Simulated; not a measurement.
**InSbO2: a trial structure relaxed**

Where does this trial cell of InSbO2 go when cell and atoms are let free, and does the end survive a random kick?

Program: an electronic-structure code. Level of theory: DFT PBE, scalar-relativistic, plane waves, PAW. These are calculated values, not measurements.

## 1. Starting point

It takes space group R-3m (No. 166, trigonal). The conventional cell has a = 3.348 Å, b = 3.348 Å, c = 20.449 Å, α = 90.00°, β = 90.00°, γ = 120.00°. In (site symmetry -3m) has 6 O at 2.23 Å in its first shell of neighbours. Sb (site symmetry -3m) has 2 O at 2.30 Å in its first shell of neighbours. Around O (site symmetry 3m) lie 3 In at 2.23 Å and 1 Sb at 2.30 Å.

Coordinates:

```
In Sb O
1.0
     1.67413    0.96656    6.81641
    -1.67413    0.96656    6.81641
     0.00000   -1.93311    6.81641
In Sb O
1 1 2
Cartesian
  0.0000 0.0000 10.2246
  0.0000 0.0000 0.0000
  0.0000 0.0000 2.2956
  0.0000 0.0000 18.1536
```

The start is the relaxed end of an invented cell (made as: species swapped into a database cell of MnAuO2 (C2/m, No. 12)), taken up again for a closer look.

## 2. A first look at the guess

input.yaml reads:

```yaml
crystal:
  lattice:
    - [1.6741264, 0.9665573, 6.8164088]
    - [-1.6741264, 0.9665573, 6.8164088]
    - [0.0, -1.9331146, 6.8164088]
  atoms:
    - { symbol: In, position: [0.5, 0.5, 0.5] }
    - { symbol: Sb, position: [0.0, 0.0, 0.0] }
    - { symbol: O, position: [0.1122577, 0.1122577, 0.1122577] }
    - { symbol: O, position: [0.8877423, 0.8877423, 0.8877423] }
basis:
  ecutwfc: 420
kpoints:
  mp_grid: { grid: [6, 6, 6] }
hamiltonian:
  xc: pbe
scf:
  occupations: { method: gaussian, width: 0.1 }
  lower_state_search: "off"
output:
  forces: true
  stress: true
  eigenvalues: true
```

Started as:

```console
> dft run input.yaml --threads 1 --pin off --max-ram 3072MiB --backend cpu --events-out ev --progress --plain --runs-dir out
```

Output (excerpt; [...] marks lines left out):

```text
[...]
SCF converged after 8 iterations
Free energy (F): -13216.753227 eV
[...]
E sigma→0 (E₀):  -13216.744410 eV
Entropy (-TS):   -0.017634 eV (-4.408 meV/atom)
Fermi energy:    10.580839 eV
[...]
--- Forces (eV/Å), atoms counted from 1 ---
  atom   1  In     0.00000000     0.00000000    -0.00000000
  atom   2  Sb     0.00000000    -0.00000000     0.00000000
  atom   3  O      0.00000000    -0.00000000    -0.08310873
  atom   4  O      0.00000000     0.00000000     0.08310873
[...]
--- Stress (GPa, compression-positive) ---
        1.392039       0.000000      -0.000000
        0.000000       1.392039      -0.000000
       -0.000000      -0.000000       0.149997
  P = ⅓ Tr σ = 0.9780 GPa (9.780 kbar)
--- Band table (eV; the first three rows and the last of 32) ---
  k-point 0: bands = ["-19.0310", "-18.9627", "-18.9627", "-18.9353", "-18.9353", "-9.1385", "-8.1501", "-4.2321", "-4.2321", "-4.1819", "-3.9170", "-3.9170", "-0.8071", "5.0104", "5.1705", "7.0585", "7.0585", "7.6600", "7.6600", "11.5109", "11.8500", "15.0493", "15.4146", "15.4146"]
[...]
```

Run time: 1.3 s. Hardware: 1 thread of AMD EPYC 9R45 (Zen 5), shared host; peak memory 0.43 GiB.

Read-out: pressure 1.0 GPa, largest force 0.08 eV/Å, gap on this mesh none (metal). The relaxation goes to the converged mesh at once.

## 3. Final relaxation

Edit input.yaml of step 2 so:

```diff
@@ -13,3 +13,3 @@
 kpoints:
-  mp_grid: { grid: [6, 6, 6] }
+  mp_grid: { grid: [18, 18, 18] }
 hamiltonian:
@@ -18,3 +18,2 @@
   occupations: { method: gaussian, width: 0.1 }
-  lower_state_search: "off"
 output:
@@ -23 +22,6 @@
   eigenvalues: true
+relax:
+  adjacent_minimum: "off"
+  f_tol: 0.01
+  max_steps: 80
+  cell: { stress_tol: 0.05 }
```

Started as:

```console
> dft run input.yaml --threads 1 --pin off --max-ram 3072MiB --backend cpu --events-out ev --progress --plain --runs-dir out
```

Output:

```text
Warning: RAYON_NUM_THREADS=1 ignored (pool sized by the plan → 1); use --threads N
basis.fft_grid_basis auto: the FFT boxes are laid along the combinations [[1, 0, -1], [0, 1, -1], [0, 0, 1]] of the cell's own vectors, 3.348, 3.348 and 7.085 Å long. The dense box has 24×24×48 points. Along the cell's own vectors, as sized, it would have 48×48×48, 4.00 times as many. Of the 12 symmetry operations that the crystal satisfies within crystal.symmetry.tolerance (time reversal apart; of a slab, those that keep its plane) the dense box along the cell's own vectors carries 12, and the one as laid loses 8 of those. basis.fft_grid_basis: typed keeps the cell's own vectors: state it where this run's energies or levels are differenced outside the engine with another run's, or held beside a run that keeps those vectors.
Engine: dft, x86_64-unknown-linux-gnu
Pseudopotentials: kind: paw
Pseudopotential: In, paw, valence charge 13, recommended cutoff 420 eV (normal), In.paw
Pseudopotential: Sb, paw, valence charge 15, recommended cutoff 420 eV (normal), Sb.paw
Pseudopotential: O, paw, valence charge 6, recommended cutoff 420 eV (normal), O.paw
Functional definition: PBE
  parameter kappa = 0.804
  parameter beta = 0.06672455060314922
  exchange = pbe_x(kappa = kappa, mu = beta*pi^2/3)
  correlation = pbe_c(beta = beta)
Crystal: 4 atoms, lattice volume = 66.179 Å³
Basis set: ecut = 420 eV, 1289 PW (Γ), FFT grids on a1−a3, a2−a3, a3, exchange–correlation on 48×48×96 points (8 copies of the dense FFT grid, shifted against one another)
Bands: 24, of which v1, the nominal top of the filled ones, is band 20 counted from 1 (19 counted from 0)
Symmetry: 12 space group operations
Space group: R-3m (ITA 166), of the structure as read, at distance tolerance 4.0e-5 Å
k-points: 580 of 5832
Non-local potential: In, projectors of the file, l = 0: 2, l = 1: 2, l = 2: 2, l = 3: 2
Non-local potential: Sb, projectors of the file, l = 0: 2, l = 1: 2, l = 2: 2, l = 3: 2
Non-local potential: O, projectors of the file, l = 0: 2, l = 1: 2, l = 2: 1
PAW form: soft (Blöchl's): semilocal exchange-correlation on the pseudo side does not see the compensation charge
PAW one-centre angular grid: In, 590 points (default); XC on 64 Gauss nodes
PAW one-centre angular grid: Sb, 590 points (default); XC on 64 Gauss nodes
PAW one-centre angular grid: O, 110 points (default); XC on 64 Gauss nodes
Initial density: superposition of atomic densities (neutral atoms: chi_scale 0, normalization atom), corrected by the library's trained network
Initial wavefunctions: pseudopotential atomic-orbital guess
Functional: x = pbe(κ = 0.804, μ = 0.2195149727645171), c = pbe(β = 0.06672455060314922)
SCF iter   1: F=—  HF=-13216.892615 eV  |F-HF|=—  |Δ(HF+E_count)|=         —  Δρ=4.13e-3  dr2=2.32e-2  ethr=1.77e-3  ⟨swp⟩=5.5  Hψ=66271  notcnv=0
preconditioner: auto → Kerker (q_TF=auto, 2.509 Å⁻¹)  [metal: Δε(μ)=0.006 eV  Ē_g=13.363 eV  σ=0.100 eV  W_gap=0.03  n_scr=22 (ndim 8)  ℏωp=25.0 eV  f_vac=0.009  D(μ)=1.03/eV (n_scr^D=2)]
SCF iter   2: F=—  HF=-13216.889079 eV  |F-HF|=—  |Δ(HF+E_count)|=   3.54e-3  Δρ=1.78e-3  dr2=6.10e-3  ethr=5.81e-5  ⟨swp⟩=1.5  Hψ=24150  notcnv=0
SCF iter   3: F=—  HF=-13216.888438 eV  |F-HF|=—  |Δ(HF+E_count)|=   6.41e-4  Δρ=9.64e-4  dr2=3.13e-3  ethr=1.53e-5  ⟨swp⟩=1.0  Hψ=13864  notcnv=0  defer=2
SCF iter   4: F=—  HF=-13216.887704 eV  |F-HF|=—  |Δ(HF+E_count)|=   7.34e-4  Δρ=3.66e-4  dr2=1.99e-4  ethr=7.84e-6  ⟨swp⟩=2.0  Hψ=17030  notcnv=0  defer=2
SCF iter   5: F=—  HF=-13216.887687 eV  |F-HF|=—  |Δ(HF+E_count)|=   1.69e-5  Δρ=1.54e-4  dr2=1.97e-5  ethr=4.97e-7  ⟨swp⟩=2.1  Hψ=17690  notcnv=0  defer=2
SCF iter   6: F=—  HF=-13216.887673 eV  |F-HF|=—  |Δ(HF+E_count)|=   1.46e-5  Δρ=2.71e-5  dr2=5.74e-7  ethr=4.92e-8  ⟨swp⟩=2.5  Hψ=21683  notcnv=0  defer=2
SCF iter   7: F=-13216.887673 eV  HF=-13216.887673 eV  |F-HF|=2.14e-8  |Δ(HF+E_count)|=   3.74e-7  Δρ=7.43e-6  dr2=4.14e-8  ethr=2.50e-10  ⟨swp⟩=6.6  Hψ=69515  notcnv=0
SCF 1 converged in 7 iterations: F = -13216.887673 eV  dr2 = 4.14e-8
relax step   1: F+E_penalty+E_count = -13216.88767307 eV  Δ(F+E_penalty+E_count) = +0.000e0 eV  max|allowed force component| = 2.251e-3 eV/Å  Δτ_max = 0.0000 Å  P = +0.010 GPa  Ω = 66.179 Å³  (7 SCF iters, dr2 threshold 1.00e-7 eV, accepted)
Initial density: handed on by an earlier stage of this run
Initial wavefunctions: pseudopotential atomic-orbital guess (no wavefunctions were taken with the density)
iter 1 solved again at ethr=1.16e-7 eV; its pass at ethr=3.10e-3 eV (dr2=4.65e-5 eV) is discarded
SCF iter   1: F=—  HF=-13216.887686 eV  |F-HF|=—  |Δ(HF+E_count)|=         —  Δρ=7.26e-6  dr2=4.12e-8  ethr=1.16e-7  ⟨swp⟩=3.2  Hψ=100956  notcnv=0
preconditioner: auto → Kerker (q_TF=auto, 2.509 Å⁻¹)  [metal: Δε(μ)=0.004 eV  Ē_g=13.410 eV  σ=0.100 eV  W_gap=0.03  n_scr=22 (ndim 8)  ℏωp=25.0 eV  f_vac=0.009  D(μ)=1.11/eV (n_scr^D=2)]
SCF iter   2: F=—  HF=-13216.887673 eV  |F-HF|=—  |Δ(HF+E_count)|=   1.29e-5  Δρ=5.42e-6  dr2=2.30e-8  ethr=1.03e-10  ⟨swp⟩=2.8  Hψ=27454  notcnv=0
SCF iter   3: F=—  HF=-13216.887673 eV  |F-HF|=—  |Δ(HF+E_count)|=   1.68e-8  Δρ=4.18e-6  dr2=1.29e-8  ethr=5.75e-11  ⟨swp⟩=2.0  Hψ=18554  notcnv=0
SCF iter   4: F=—  HF=-13216.887673 eV  |F-HF|=—  |Δ(HF+E_count)|=  6.53e-10  Δρ=1.11e-6  dr2=1.21e-9  ethr=3.22e-11  ⟨swp⟩=2.0  Hψ=17892  notcnv=0
SCF iter   5: F=—  HF=-13216.887673 eV  |F-HF|=—  |Δ(HF+E_count)|=  2.27e-10  Δρ=3.22e-7  dr2=2.31e-10  ethr=3.02e-12  ⟨swp⟩=2.2  Hψ=20550  notcnv=0
SCF iter   6: F=—  HF=-13216.887673 eV  |F-HF|=—  |Δ(HF+E_count)|=  3.64e-12  Δρ=1.63e-7  dr2=4.13e-11  ethr=1.00e-12  ⟨swp⟩=2.5  Hψ=20934  notcnv=0
SCF iter   7: F=-13216.887673 eV  HF=-13216.887673 eV  |F-HF|=3.64e-12  |Δ(HF+E_count)|=  7.28e-12  Δρ=5.32e-8  dr2=3.79e-12  ethr=1.00e-12  ⟨swp⟩=4.2  Hψ=46846  notcnv=0
SCF 2 converged in 7 iterations: F = -13216.887673 eV  dr2 = 3.79e-12
relax step   2: F+E_penalty+E_count = -13216.88767308 eV  Δ(F+E_penalty+E_count) = -9.486e-9 eV  max|allowed force component| = 2.214e-3 eV/Å  Δτ_max = 0.0000 Å  P = +0.010 GPa  Ω = 66.179 Å³  stress off target by 1.26e-2 GPa  SCF on the basis re-selected at this cell (its energy is not comparable with the rows above)  (7 SCF iters)
basis re-selected at this cell: Δ(F+E_penalty+E_count) = -9.486e-9 eV, ΔP = +0.000 GPa vs the last step (what re-selecting the basis moved, of the pressure what is left beyond the Pulay correction that the steps carried, after the strain that the cell walked since its last selection, with what the two solves' SCF thresholds leave and, on support functions, any second-order correction that the steps lacked; it is no measure of the basis error at this ecutwfc). This SCF's stress stands 1.26e-2 GPa from its target on what of the cell is left free (relax.cell.stress_tol is 5.00e-2 GPa) and its largest allowed force component is 2.21e-3 eV/Å (relax.f_tol is 1.00e-2 eV/Å): within both
SCF converged after 7 iterations
Free energy (F): -13216.887673 eV
Harris-Foulkes:  -13216.887673 eV  (|F-HF|=3.64e-12)
Internal energy: -13216.882127 eV  (E = F + TS)
E sigma→0 (E₀):  -13216.884900 eV
Entropy (-TS):   -0.005546 eV (-1.387 meV/atom)
Fermi energy:    10.566518 eV
--- Per-component energies (eV) ---
  E_band       = -172.187925
  E_kinetic    = 799.288469
  E_local      = -3270.321397  (includes V_loc(G=0)·N_el)
  E_nonlocal   = 828.240216
  E_hartree    = 1363.212296
  E_xc         = -499.460085
  E_vxc        = -381.710017  (∫ρ·V_xc dr)
  E_paw        = -9049.851153  (= ΣΔE_a)
  E_vpaw       = -874.114553  (= ΣTr[D̂ρ^β])
  E_aug_tail   = 0.004765  (compensation charges beyond the density's cutoff)
  E_ewald      = -3387.995238
  E_smearing   = -0.005546  (= −TS)
  E_closure    = 0.000000  (closes the sum)
  Σ components = -13216.887673   (vs F -13216.887673, Δ=0.00e0)
--- Forces (eV/Å), atoms counted from 1 ---
  atom   1  In     0.00000000     0.00000000     0.00000000
  atom   2  Sb     0.00000000    -0.00000000     0.00000000
  atom   3  O      0.00000000    -0.00000000    -0.00221424
  atom   4  O      0.00000000     0.00000000     0.00221424
  max |Σ_I F_I| component: 4.63e-18 eV/Å
--- Stress (GPa, compression-positive) ---
        0.008730       0.000000       0.000000
        0.000000       0.008730      -0.000000
        0.000000      -0.000000       0.012622
  P = ⅓ Tr σ = 0.0100 GPa (0.100 kbar)
--- Band table (eV; the first three rows and the last of 580) ---
  k-point 0: bands = ["-19.0256", "-18.9536", "-18.9536", "-18.9104", "-18.9104", "-9.1644", "-8.1754", "-4.2768", "-4.2768", "-4.2246", "-3.9621", "-3.9621", "-0.7772", "4.9886", "5.1590", "7.0322", "7.0322", "7.6325", "7.6325", "11.4890", "11.8508", "15.0306", "15.4550", "15.4550"]
  k-point 1: bands = ["-19.0244", "-18.9546", "-18.9539", "-18.9105", "-18.9082", "-9.1443", "-8.1894", "-4.2673", "-4.2547", "-4.2170", "-3.9634", "-3.9601", "-0.7301", "4.9004", "5.2147", "6.9855", "6.9996", "7.5590", "7.6300", "11.5496", "11.9435", "14.9952", "15.1227", "15.3173"]
  k-point 2: bands = ["-19.0210", "-18.9572", "-18.9545", "-18.9109", "-18.9019", "-9.0859", "-8.2286", "-4.2405", "-4.2069", "-4.1868", "-3.9662", "-3.9469", "-0.5893", "4.7100", "5.3114", "6.8373", "6.9066", "7.3895", "7.6231", "11.7052", "12.1941", "13.9398", "14.9646", "15.3777"]
  k-point 579: bands = ["-19.0254", "-18.9536", "-18.9536", "-18.9104", "-18.9104", "-9.1488", "-8.2127", "-4.2771", "-4.2771", "-4.1968", "-3.9622", "-3.9622", "-0.6294", "3.5068", "7.0906", "7.0906", "7.5672", "7.5672", "7.6261", "8.9521", "13.8438", "14.3337", "15.4667", "15.4667"]
--- Relaxed structure (1 steps of the walk, 1 accepted, 1 SCFs on fresh bases) ---
  F+E_penalty+E_count = -13216.88767308 eV   max|allowed force component| = 2.214e-3 eV/Å   (the final SCF, on the basis selected at the relaxed cell)
  cell:  # Å, volume = 66.1794 Å³
    - [1.6741263760132965, 0.9665573138487303, 6.8164088]
    - [-1.6741263760132965, 0.9665573138487303, 6.8164088]
    - [0.0, -1.9331146276974593, 6.8164088]
  atoms:
    - { symbol: In, position: [0.5000000000000001, 0.5000000000000001, 0.5] }
    - { symbol: Sb, position: [0.0, 0.0, 0.0] }
    - { symbol: O, position: [0.1122577, 0.1122577, 0.11225769999999999] }
    - { symbol: O, position: [0.8877423000000001, 0.8877423000000001, 0.8877422999999999] }
```

Wall time 40 s (1 thread of AMD EPYC 9R45 (Zen 5), shared host); peak memory 1 GiB.

The steps of the relaxation:

| step | energy from step 1 (eV/cell) | largest force component (eV/Å) | pressure (GPa) | volume (Å³) |
| --- | --- | --- | --- | --- |
| 1 | 0.0000 | 0.0023 | 0.01 | 66.18 |
| 2 | 0.0000 | 0.0022 | 0.01 | 66.18 |

Step 1 is the start. Step 2 repeats the geometry before it on a plane-wave basis chosen anew for that cell, so its energy need not be comparable with the rows above.

Lengths and angles in the start's conventional setting:

|  | before | after | change |
| --- | --- | --- | --- |
| a (Å) | 3.348 | 3.348 | 0.0 % |
| b (Å) | 3.348 | 3.348 | 0.0 % |
| c (Å) | 20.449 | 20.449 | 0.0 % |
| volume (Å³/atom) | 16.54 | 16.54 | 0.0 % |
| shortest distance (Å) | 2.230 | 2.230 | 0.0 % |
| space group (0.01 Å) | R-3m | R-3m | same |

Forces and stress were held to the start's 12 operations: a distortion of lower symmetry was not tested.

## 4. Reference for the kick test

input.yaml reads:

```yaml
crystal:
  lattice:
    - [-3.348252752, 0.0, 0.0]
    - [0.0, 5.7993438831, 0.0]
    - [1.674126376, -0.9665573138, -6.8164088]
  atoms:
    - { symbol: In, position: [0.25, 0.75, 0.5] }
    - { symbol: In, position: [0.75, 0.25, 0.5] }
    - { symbol: Sb, position: [0.0, 0.0, 0.0] }
    - { symbol: Sb, position: [0.5, 0.5, 0.0] }
    - { symbol: O, position: [0.83161345, 0.94387115, 0.6632269] }
    - { symbol: O, position: [0.33161345, 0.44387115, 0.6632269] }
    - { symbol: O, position: [0.66838655, 0.55612885, 0.3367731] }
    - { symbol: O, position: [0.16838655, 0.05612885, 0.3367731] }
basis:
  ecutwfc: 420
kpoints:
  mp_grid: { grid: [6, 4, 6] }
hamiltonian:
  xc: pbe
scf:
  occupations: { method: gaussian, width: 0.2 }
  lower_state_search: "off"
output:
  forces: true
  stress: true
  eigenvalues: true
```

Started as:

```console
> dft run input.yaml --threads 1 --pin off --max-ram 3072MiB --backend cpu --events-out ev --progress --plain --runs-dir out
```

Output (excerpt; [...] marks lines left out):

```text
[...]
SCF converged after 8 iterations
Free energy (F): -26433.725210 eV
[...]
E sigma→0 (E₀):  -26433.706293 eV
Entropy (-TS):   -0.037833 eV (-4.729 meV/atom)
Fermi energy:    10.536569 eV
[...]
--- Forces (eV/Å), atoms counted from 1 ---
  atom   1  In     0.00000000     0.00000000     0.00000000
  atom   2  In     0.00000000     0.00000000     0.00000000
  atom   3  Sb     0.00000000     0.00000000     0.00000000
[...]
  atom   5  O      0.00000000     0.00324483    -0.02519983
  atom   6  O      0.00000000     0.00324483    -0.02519983
  atom   7  O      0.00000000    -0.00324483     0.02519983
  atom   8  O      0.00000000    -0.00324483     0.02519983
[...]
--- Stress (GPa, compression-positive) ---
       -0.335570       0.000000       0.000000
        0.000000       1.006510      -0.037964
        0.000000      -0.037964      -0.044845
  P = ⅓ Tr σ = 0.2087 GPa (2.087 kbar)
--- Band table (eV; the first three rows and the last of 47) ---
[...]
```

Wall time 6.4 s (1 thread of AMD EPYC 9R45 (Zen 5), shared host); peak memory 0.58 GiB.

The cell holds 8 atoms, 2 times the relaxed one.

(Continued in part 2 of 4.)
